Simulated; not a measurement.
# ZrTiN2: band edges up the ladder, part 3 of 3

Aim: the gap, band edges and levels at named points of ZrTiN2.

DFT PBEsol, scalar-relativistic, plane waves, PAW. The steps go on from the part before.

### 4 Relaxing cell and atoms

Input file input.yaml:

```yaml
crystal:
  lattice:
    - [-4.4017312402, -4.4017312402, 0.0]
    - [-0.0056276861, -4.3961035541, 4.4009215497]
    - [-4.3961035541, -0.0056276861, 4.4009215497]
  atoms:
    - { symbol: Zr, position: [0.5, 0.0, 0.0] }
    - { symbol: Zr, position: [0.0, 0.0, 0.0] }
    - { symbol: Zr, position: [0.5, 0.5, 0.0] }
    - { symbol: Ti, position: [0.0, 0.5, 0.0] }
    - { symbol: Ti, position: [0.5, 0.0, 0.5] }
    - { symbol: Zr, position: [0.0, 0.0, 0.5] }
    - { symbol: Ti, position: [0.5, 0.5, 0.5] }
    - { symbol: Ti, position: [0.0, 0.5, 0.5] }
    - { symbol: "N", position: [0.7438491538, 0.2561508462, 0.2561508462] }
    - { symbol: "N", position: [0.2438491538, 0.2561508462, 0.2561508462] }
    - { symbol: "N", position: [0.75, 0.7382060978, 0.2617939022] }
    - { symbol: "N", position: [0.25, 0.7378795356, 0.2621204644] }
    - { symbol: "N", position: [0.75, 0.2621204644, 0.7378795356] }
    - { symbol: "N", position: [0.25, 0.2617939022, 0.7382060978] }
    - { symbol: "N", position: [0.7561508462, 0.7438491538, 0.7438491538] }
    - { symbol: "N", position: [0.2561508462, 0.7438491538, 0.7438491538] }
basis:
  ecutwfc: 420
kpoints:
  mp_grid: { grid: [8, 8, 8] }
hamiltonian:
  xc: pbesol
scf:
  occupations: { method: gaussian, width: 0.1 }
output:
  forces: true
  stress: true
  eigenvalues: true
  write_density: true
  write_potential: true
  elf: true
  volumetric_format: npy
relax:
  adjacent_minimum: "off"
  f_tol: 0.005
  max_steps: 80
  cell: { stress_tol: 0.05 }
```

Command:

```console
$ dft run input.yaml --threads 4 --pin off --max-ram 10240MiB --backend cpu --events-out ev --progress --plain --runs-dir out
```

The log of the run:

```text
Warning: RAYON_NUM_THREADS=4 ignored (pool sized by the plan → 4); use --threads N
Engine: dft, aarch64-unknown-linux-gnu
Pseudopotentials: kind: paw
Pseudopotential: Zr, paw, valence charge 12, recommended cutoff 420 eV (normal), Zr.paw
Pseudopotential: Ti, paw, valence charge 12, recommended cutoff 420 eV (normal), Ti.paw
Pseudopotential: N, paw, valence charge 5, recommended cutoff 420 eV (normal), N.paw
Functional definition: PBEsol
  exchange = pbesol_x
  correlation = pbesol_c
Crystal: 16 atoms, lattice volume = 170.102 Å³
Basis set: ecut = 420 eV, 3343 PW (Γ), exchange–correlation on 90×90×90 points (8 copies of the dense FFT grid, shifted against one another)
Bands: 84, of which v1, the nominal top of the filled ones, is band 68 counted from 1 (67 counted from 0)
Symmetry: 8 space group operations
Space group: Imma (ITA 74), of the structure as read, at distance tolerance 5.5e-5 Å
k-points: 95 of 512
Non-local potential: Zr, projectors of the file, l = 0: 3, l = 1: 2, l = 2: 2, l = 3: 2
Non-local potential: Ti, projectors of the file, l = 0: 3, l = 1: 2, l = 2: 3, l = 3: 1
Non-local potential: N, projectors of the file, l = 0: 2, l = 1: 2, l = 2: 1
PAW form: soft (Blöchl's): semilocal exchange-correlation on the pseudo side does not see the compensation charge
PAW frozen core: Zr, regenerated for the run's functional, and the local potential with it (the file was generated under x = pbe(κ = 0.804, μ = 0.2195149727645171), c = pbe(β = 0.06672455060314922))
PAW frozen core: Ti, regenerated for the run's functional, and the local potential with it (the file was generated under x = pbe(κ = 0.804, μ = 0.2195149727645171), c = pbe(β = 0.06672455060314922))
PAW frozen core: N, regenerated for the run's functional, and the local potential with it (the file was generated under x = pbe(κ = 0.804, μ = 0.2195149727645171), c = pbe(β = 0.06672455060314922))
PAW one-centre angular grid: Zr, 590 points (default); XC on 64 Gauss nodes
PAW one-centre angular grid: Ti, 590 points (default); XC on 64 Gauss nodes
PAW one-centre angular grid: N, 110 points (default); XC on 64 Gauss nodes
Initial density: superposition of atomic densities (neutral atoms: chi_scale 0, normalization atom), corrected by the library's trained network
Initial wavefunctions: pseudopotential atomic-orbital guess
Functional: x = pbesol(κ = 0.804, μ = 0.12345679012345678), c = pbesol(β = 0.046)
SCF iter   1: F=—  HF=-29467.824769 eV  |F-HF|=—  |Δ(HF+E_count)|=         —  Δρ=1.39e-2  dr2=3.84e-1  ethr=1.77e-3  ⟨swp⟩=4.3  Hψ=29723  notcnv=0
preconditioner: auto → Kerker (q_TF=auto, 2.628 Å⁻¹)  [metal: Δε(μ)=0.003 eV  Ē_g=8.436 eV  σ=0.100 eV  W_gap=0.02  n_scr=58 (ndim 8)  ℏωp=24.2 eV  f_vac=0.000  D(μ)=6.84/eV (n_scr^D=58)]
SCF iter   2: F=—  HF=-29467.745000 eV  |F-HF|=—  |Δ(HF+E_count)|=   7.98e-2  Δρ=4.64e-3  dr2=5.33e-2  ethr=2.82e-4  ⟨swp⟩=2.0  Hψ=12233  notcnv=0  defer=730
SCF iter   3: F=—  HF=-29467.734972 eV  |F-HF|=—  |Δ(HF+E_count)|=   1.00e-2  Δρ=9.94e-4  dr2=2.07e-3  ethr=3.92e-5  ⟨swp⟩=2.0  Hψ=10031  notcnv=0  defer=730
SCF iter   4: F=—  HF=-29467.734756 eV  |F-HF|=—  |Δ(HF+E_count)|=   2.16e-4  Δρ=1.46e-4  dr2=5.13e-5  ethr=1.52e-6  ⟨swp⟩=2.0  Hψ=9608  notcnv=0  defer=730
SCF iter   5: F=—  HF=-29467.734932 eV  |F-HF|=—  |Δ(HF+E_count)|=   1.76e-4  Δρ=4.49e-5  dr2=4.45e-6  ethr=3.77e-8  ⟨swp⟩=2.3  Hψ=11535  notcnv=0  defer=743
SCF iter   6: F=—  HF=-29467.734931 eV  |F-HF|=—  |Δ(HF+E_count)|=   8.98e-7  Δρ=1.04e-5  dr2=3.20e-7  ethr=3.27e-9  ⟨swp⟩=2.0  Hψ=10544  notcnv=0  defer=743
SCF iter   7: F=-29467.734931 eV  HF=-29467.734931 eV  |F-HF|=6.00e-9  |Δ(HF+E_count)|=   5.57e-8  Δρ=2.37e-6  dr2=1.11e-8  ethr=7.35e-11  ⟨swp⟩=14.1  Hψ=51503  notcnv=0
SCF 1 converged in 7 iterations: F = -29467.734931 eV  dr2 = 1.11e-8
relax step   1: F+E_penalty+E_count = -29467.73493109 eV  Δ(F+E_penalty+E_count) = +0.000e0 eV  max|allowed force component| = 2.892e-2 eV/Å  Δτ_max = 0.0000 Å  P = -0.303 GPa  Ω = 170.102 Å³  (7 SCF iters, dr2 threshold 1.00e-7 eV, accepted)
[... 15 lines left out ...]
relax step   2: F+E_penalty+E_count = -29467.73575178 eV  Δ(F+E_penalty+E_count) = -8.207e-4 eV  max|allowed force component| = 3.590e-3 eV/Å  Δτ_max = 0.0020 Å  P = +0.116 GPa  Ω = 169.862 Å³  energy of the carried Pulay correction = +6.726e-4 eV  (6 SCF iters, dr2 threshold 5.09e-7 eV, accepted)
[... 14 lines left out ...]
relax step   3: F+E_penalty+E_count = -29467.73599290 eV  Δ(F+E_penalty+E_count) = -2.411e-4 eV  max|allowed force component| = 6.643e-3 eV/Å  Δτ_max = 0.0003 Å  P = +0.024 GPa  Ω = 169.916 Å³  energy of the carried Pulay correction = +5.214e-4 eV  (6 SCF iters, dr2 threshold 5.13e-7 eV, accepted)
[... 12 lines left out ...]
relax step   4: F+E_penalty+E_count = -29467.73596552 eV  Δ(F+E_penalty+E_count) = +2.738e-5 eV  max|allowed force component| = 7.850e-4 eV/Å  Δτ_max = 0.0007 Å  P = +0.006 GPa  Ω = 169.931 Å³  energy of the carried Pulay correction = +4.776e-4 eV  (6 SCF iters, accepted)
[... 15 lines left out ...]
relax step   5: F+E_penalty+E_count = -29467.73551354 eV  Δ(F+E_penalty+E_count) = +4.520e-4 eV  max|allowed force component| = 7.810e-4 eV/Å  Δτ_max = 0.0000 Å  P = +0.002 GPa  Ω = 169.931 Å³  stress off target by 4.06e-3 GPa  SCF on the basis re-selected at this cell (its energy is not comparable with the rows above)  (7 SCF iters)
basis re-selected at this cell: Δ(F+E_penalty+E_count) = +4.520e-4 eV, ΔP = -0.004 GPa vs the last step (what re-selecting the basis moved, of the pressure what is left beyond the Pulay correction that the steps carried, after the strain that the cell walked since its last selection, with what the two solves' SCF thresholds leave and, on support functions, any second-order correction that the steps lacked; it is no measure of the basis error at this ecutwfc). This SCF's stress stands 4.06e-3 GPa from its target on what of the cell is left free (relax.cell.stress_tol is 5.00e-2 GPa) and its largest allowed force component is 7.81e-4 eV/Å (relax.f_tol is 5.00e-3 eV/Å): within both
SCF converged after 7 iterations
Free energy (F): -29467.735514 eV
Harris-Foulkes:  -29467.735514 eV  (|F-HF|=0.00e0)
Internal energy: -29467.701564 eV  (E = F + TS)
E sigma→0 (E₀):  -29467.718539 eV
Entropy (-TS):   -0.033949 eV (-2.122 meV/atom)
Fermi energy:    17.520371 eV
--- Per-component energies (eV) ---
  E_band       = -435.792006
  E_kinetic    = 3500.359657
  E_local      = -5651.406588  (includes V_loc(G=0)·N_el)
  E_nonlocal   = 711.039738
  E_hartree    = 2020.144247
  E_xc         = -1526.429517
  E_vxc        = -1884.473528  (∫ρ·V_xc dr)
  E_paw        = -16663.547695  (= ΣΔE_a)
  E_vpaw       = -1151.601061  (= ΣTr[D̂ρ^β])
  E_aug_tail   = 0.001284  (compensation charges beyond the density's cutoff)
  E_ewald      = -11859.307899
  E_core_change = 1.445210  (= ΣΔE_core)
  E_smearing   = -0.033949  (= −TS)
  E_closure    = 0.000000  (closes the sum)
  Σ components = -29467.735514   (vs F -29467.735514, Δ=0.00e0)
--- Forces (eV/Å), atoms counted from 1 ---
  atom   1  Zr     0.00000000     0.00000000     0.00000000
  atom   2  Zr     0.00000000     0.00000000     0.00000000
  atom   3  Zr     0.00000000     0.00000000     0.00000000
  atom   4  Ti     0.00000000    -0.00000000     0.00000000
  atom   5  Ti     0.00000000     0.00000000     0.00000000
  atom   6  Zr     0.00000000    -0.00000000     0.00000000
  atom   7  Ti     0.00000000     0.00000000    -0.00000000
  atom   8  Ti     0.00000000     0.00000000    -0.00000000
  atom   9  N      0.00000000     0.00000000     0.00078095
  atom  10  N     -0.00000000     0.00000000     0.00078095
  atom  11  N     -0.00078014     0.00078014     0.00000000
  atom  12  N      0.00017154    -0.00017154     0.00000000
  atom  13  N     -0.00017154     0.00017154     0.00000000
  atom  14  N      0.00078014    -0.00078014     0.00000000
  atom  15  N     -0.00000000     0.00000000    -0.00078095
  atom  16  N     -0.00000000     0.00000000    -0.00078095
  max |Σ_I F_I| component: 9.76e-19 eV/Å
--- Stress (GPa, compression-positive) ---
        0.000988      -0.003069       0.000000
       -0.003069       0.000988       0.000000
        0.000000       0.000000       0.003769
  P = ⅓ Tr σ = 0.0019 GPa (0.019 kbar)
--- Band table (eV; the first three rows and the last of 95) ---
  k-point 0: bands = ["-40.0433", "-40.0319", "-39.9897", "-39.9787", "-31.6362", "-31.5356", "-31.3550", "-31.3352", "-16.6462", "-16.5864", "-16.5423", "-16.4925", "-16.4911", "-16.4460", "-16.4316", "-16.3490", "-16.3186", "-16.3068", "-16.2943", "-16.2790", "-10.6051", "-10.3291", "-10.1632", "-10.0825", "-9.9539", "-9.6974", "-9.6653", "-9.5683", "-9.4023", "-9.3673", "-9.3124", "-9.2946", "0.9321", "1.6512", "1.8346", "2.0578", "3.3000", "3.4525", "3.4573", "3.5110", "9.3539", "9.5923", "9.6128", "9.9184", "11.5976", "11.6040", "11.9091", "11.9198", "11.9435", "11.9560", "12.2575", "12.2829", "12.4171", "12.4288", "12.4548", "14.1422", "14.1614", "14.1705", "14.2046", "14.2054", "14.3608", "14.5128", "14.6780", "14.7031", "15.2096", "15.2206", "15.2425", "17.0045", "17.0113", "17.0190", "18.3868", "18.4358", "18.9842", "19.0699", "19.1088", "19.3037", "19.3520", "19.4837", "19.5961", "19.6208", "19.8527", "19.8916", "20.1391", "20.1421"]
[... 3 lines left out ...]
--- Relaxed structure (4 steps of the walk, 4 accepted, 1 SCFs on fresh bases) ---
  F+E_penalty+E_count = -29467.73551354 eV   max|allowed force component| = 7.810e-4 eV/Å   (the final SCF, on the basis selected at the relaxed cell)
  cell:  # Å, volume = 169.9315 Å³
    - [-4.397950338690075, -4.397950338690075, 5.3131405068381134e-20]
    - [-0.002783339281661596, -4.3951669994084135, 4.398385542037513]
    - [-4.3951669994084135, -0.002783339281661596, 4.398385542037513]
  atoms:
    - { symbol: Zr, position: [0.5, 7.254215811813571e-21, 7.254215811813571e-21] }
    - { symbol: Zr, position: [-1.1209418445134341e-20, 5.793584852670637e-21, 2.67497093917932e-21] }
    - { symbol: Zr, position: [0.5000000000000001, 0.49999999999999994, 5.551115123125783e-17] }
    - { symbol: Ti, position: [5.551115123125783e-17, 0.5, 0.0] }
    - { symbol: Ti, position: [0.5000000000000001, 5.551115123125783e-17, 0.49999999999999994] }
    - { symbol: Zr, position: [5.551115123125783e-17, 0.0, 0.5] }
    - { symbol: Ti, position: [0.5, 0.5, 0.5] }
    - { symbol: Ti, position: [0.0, 0.5, 0.5] }
    - { symbol: N, position: [0.7440619057848263, 0.25593809421517366, 0.25593809421517366] }
    - { symbol: N, position: [0.24406190578482634, 0.25593809421517366, 0.25593809421517366] }
    - { symbol: N, position: [0.7500000000000002, 0.7385783193558599, 0.26142168064414006] }
    - { symbol: N, position: [0.2500000000000002, 0.7381219167956107, 0.2618780832043893] }
    - { symbol: N, position: [0.75, 0.2618780832043892, 0.7381219167956108] }
    - { symbol: N, position: [0.25, 0.26142168064413995, 0.73857831935586] }
    - { symbol: N, position: [0.7559380942151738, 0.7440619057848264, 0.7440619057848264] }
    - { symbol: N, position: [0.25593809421517355, 0.7440619057848264, 0.7440619057848264] }
```

Run time: 1.8 min. Hardware: 4 threads of Arm Neoverse V2, shared host; peak memory 1.4 GiB.

Step by step:

| step | energy from step 1 (eV/cell) | largest force component (eV/Å) | pressure (GPa) | volume (Å³) |
| --- | --- | --- | --- | --- |
| 1 | 0.0000 | 0.0289 | -0.30 | 170.10 |
| 2 | -0.0008 | 0.0036 | 0.12 | 169.86 |
| 3 | -0.0011 | 0.0066 | 0.02 | 169.92 |
| 4 | -0.0010 | 0.0008 | 0.01 | 169.93 |
| 5 | -0.0006 | 0.0008 | 0.00 | 169.93 |

Step 1 is the start. Step 5 repeats the geometry before it on a plane-wave basis chosen anew for that cell, so its energy need not be comparable with the rows above.

Lengths and angles in the start's conventional setting:

|  | before | after | change |
| --- | --- | --- | --- |
| a (Å) | 6.225 | 6.220 | -0.1 % |
| b (Å) | 8.802 | 8.797 | -0.1 % |
| c (Å) | 6.209 | 6.212 | 0.0 % |
| volume (Å³/atom) | 10.63 | 10.62 | -0.1 % |
| shortest distance (Å) | 2.146 | 2.146 | 0.0 % |
| space group (0.01 Å) | Imma | Imma | same |

The run keeps the 8 symmetry operations of the start, so it could not have lowered the symmetry.

Axes a, b and c in the maps are those of this run's conventional cell (a, b, c = 6.220, 8.797, 6.212 Å).

Density in a lattice plane of the grid's cell (edges 6.22 and 6.21 Å, at 0.000 of the third edge), which holds Zr and Ti and N.

Ten even steps from ' ' (0.19 e/Å³) to '@' (10.11 e/Å³):
```
----::..          ..::------::..          ..::--
::::..              ..::::::..              ..::
            ..                      ..          
        ..::::::..              ..::::::..      
        ..------..              ..------..      
        ..::--::..              ..::--::..      
          ......                  ......        
--::                  ::--::                  ::
%%**--              --**%%**--              --**
@@%%==..          ..==%%@@%%==..          ..==%%
%%**--              --**%%**--              --**
--::                  ::--::                  ::
          ......                  ......        
        ..::--::..              ..::--::..      
        ..------..              ..------..      
        ..::::::..              ..::::::..      
            ..                      ..          
::::..              ..::::::..              ..::
----::..          ..::------::..          ..::--
::----..          ..----::----..          ..----
```
Columns run along the first of these edges and rows up along the second, over one cell in 24 and 20 even steps from the bottom left corner. Atoms in the plane (fractional): Zr at (0.50, 1.00), Zr at (0.00, 0.00), Ti at (0.50, 0.50), Ti at (1.00, 0.50), N at (0.75, 0.74), N at (0.25, 0.74), N at (0.75, 0.26), N at (0.25, 0.26).

ELF in the same plane.

Ten even steps from ' ' (0.00) to '@' (0.81):
```
++##@@##::::--::::##@@##++##@@##::::--::::##@@##
@@@@##--::++##++::--##@@@@@@##--::++##++::--##@@
++==::--##@@@@@@##--::==++==::--##@@@@@@##--::==
....--##@@%%**%%@@##--......--##@@%%##%%@@##--..
..--**@@@@==  ==@@@@**--..--**@@@@==  ==@@@@**--
..::++@@@@**--**@@@@++::..::++@@@@**--**@@@@++::
::::::++@@@@@@@@@@++::::::::::++@@@@@@@@@@++::::
##**--..==%%@@%%==..--**##**==..==%%@@%%==..==**
==**##--..--==--..--##**==**##--..--==--..--##**
  ::##++....::....++##::  ::##++....::....++##::
==**##--..--==--..--##**==**##--..--==--..--##**
##**==..==%%@@%%==..==**##**--..==%%@@%%==..--**
::::::++@@@@@@@@@@++::::::::::++@@@@@@@@@@++::::
..::++@@@@**--**@@@@++::..::++@@@@**--**@@@@++::
..--**@@@@==  ==@@@@**--..--**@@@@==  ==@@@@**--
....--##@@%%##%%@@##--......--##@@%%**%%@@##--..
++==::--##@@@@@@##--::==++==::--##@@@@@@##--::==
@@@@##--::++##++::--##@@@@@@##--::++##++::--##@@
++##@@##::::--::::##@@##++##@@##::::--::::##@@##
  ==@@%%--......--%%@@==  ==@@%%--......--%%@@==
```
Columns run along the first of these edges and rows up along the second, over one cell in 24 and 20 even steps from the bottom left corner. Atoms in the plane (fractional): Zr at (0.50, 1.00), Zr at (0.00, 0.00), Ti at (0.50, 0.50), Ti at (1.00, 0.50), N at (0.75, 0.74), N at (0.25, 0.74), N at (0.75, 0.26), N at (0.25, 0.26).

Both are smooth fields of the valence electrons: close to the nuclei they are not physical.

Outside the cores ELF peaks at 0.82 in the shell around N, 0.7 Å from N.

### 5 Levels with PBEsol

Input file input.yaml:

```yaml
crystal:
  lattice:
    - [-4.3979503387, -4.3979503387, 0.0]
    - [-0.0027833393, -4.3951669994, 4.398385542]
    - [-4.3951669994, -0.0027833393, 4.398385542]
  atoms:
    - { symbol: Zr, position: [0.5, 0.0, 0.0] }
    - { symbol: Zr, position: [0.0, 0.0, 0.0] }
    - { symbol: Zr, position: [0.5, 0.5, 0.0] }
    - { symbol: Ti, position: [0.0, 0.5, 0.0] }
    - { symbol: Ti, position: [0.5, 0.0, 0.5] }
    - { symbol: Zr, position: [0.0, 0.0, 0.5] }
    - { symbol: Ti, position: [0.5, 0.5, 0.5] }
    - { symbol: Ti, position: [0.0, 0.5, 0.5] }
    - { symbol: "N", position: [0.7440619058, 0.2559380942, 0.2559380942] }
    - { symbol: "N", position: [0.2440619058, 0.2559380942, 0.2559380942] }
    - { symbol: "N", position: [0.75, 0.7385783194, 0.2614216806] }
    - { symbol: "N", position: [0.25, 0.7381219168, 0.2618780832] }
    - { symbol: "N", position: [0.75, 0.2618780832, 0.7381219168] }
    - { symbol: "N", position: [0.25, 0.2614216806, 0.7385783194] }
    - { symbol: "N", position: [0.7559380942, 0.7440619058, 0.7440619058] }
    - { symbol: "N", position: [0.2559380942, 0.7440619058, 0.7440619058] }
basis:
  ecutwfc: 420
kpoints:
  mp_grid: { grid: [8, 8, 8] }
  band_path: { path: [[0.0, 0.0, 0.0], [0.0, -0.5, -0.5]], npoints: 1 }
hamiltonian:
  xc: pbesol
scf:
  occupations: { method: gaussian, width: 0.1 }
  n_extra_bands: 11
output:
  forces: true
  stress: true
  eigenvalues: true
  write_density: true
  write_potential: true
  elf: true
  volumetric_format: npy
```

Command:

```console
$ dft run input.yaml --threads 4 --pin off --max-ram 10240MiB --backend cpu --events-out ev --progress --plain --runs-dir out
```

The log of the run, shortened:

```text
Warning: RAYON_NUM_THREADS=4 ignored (pool sized by the plan → 4); use --threads N
scf.n_extra_bands = 11 over 68 filled bands (N_el = 136.0): the run solves 79 bands
[...]
Pseudopotentials: kind: paw
Pseudopotential: Zr, paw, valence charge 12, recommended cutoff 420 eV (normal), Zr.paw
Pseudopotential: Ti, paw, valence charge 12, recommended cutoff 420 eV (normal), Ti.paw
Pseudopotential: N, paw, valence charge 5, recommended cutoff 420 eV (normal), N.paw
[...]
  atom   5  Ti     0.00000000     0.00000000    -0.00000000
  atom   6  Zr    -0.00000000     0.00000000     0.00000000
  atom   7  Ti    -0.00000000     0.00000000    -0.00000000
  atom   8  Ti     0.00000000    -0.00000000     0.00000000
[...]
--- Stress (GPa, compression-positive) ---
        0.000997      -0.003061      -0.000000
       -0.003061       0.000997      -0.000000
       -0.000000      -0.000000       0.003700
  P = ⅓ Tr σ = 0.0019 GPa (0.019 kbar)
--- Band table (eV; the first three rows and the last of 95) ---
[...]
```

Wall time 23 s (4 threads of Arm Neoverse V2, shared host); peak memory 1.3 GiB.

Levels at named points, in eV from the top of the last band filled by count:

```csv
point,band 66,band 67,band 68,band 69,band 70,band 71
Γ,-3.11,-3.08,-1.32,-1.32,-1.31,0.06
top*,-2.89,-0.03,0.00,0.04,0.16,0.16
```

* Points where the relaxation's level has its edges, typed into the path; another level's edges can lie beside them.

### 6 All levels side by side

```
 level  k mesh  gap (eV)  least direct gap (eV)                top at  bottom at  CPU time (s)
PBEsol   8×8×8      0.00                   0.00  (0.00, -0.50, -0.50)          Γ            92
```

Gaps are by band count over the mesh and the named points; a gap of 0 means that the bands overlap or touch.

### 7 Summary of results

What follows sums up all 3 parts. Changes of volume or cell count from the first structure of part 1.

| quantity | value |
| --- | --- |
| relaxed cell (conventional) | a = 6.220 Å, b = 8.797 Å, c = 6.212 Å, α = 90.00°, β = 90.00°, γ = 90.00° |
| space group (0.01 Å) | Imma (No. 74) |
| volume | 10.62 Å³/atom |
| formation energy (elements from runs with the same settings, not shown) | -1.86 eV/atom |
| gap, PBEsol | 0.00 eV |

In words: The cell shrank by 1.5 % in volume on relaxing. At PBEsol the bands touch or overlap.
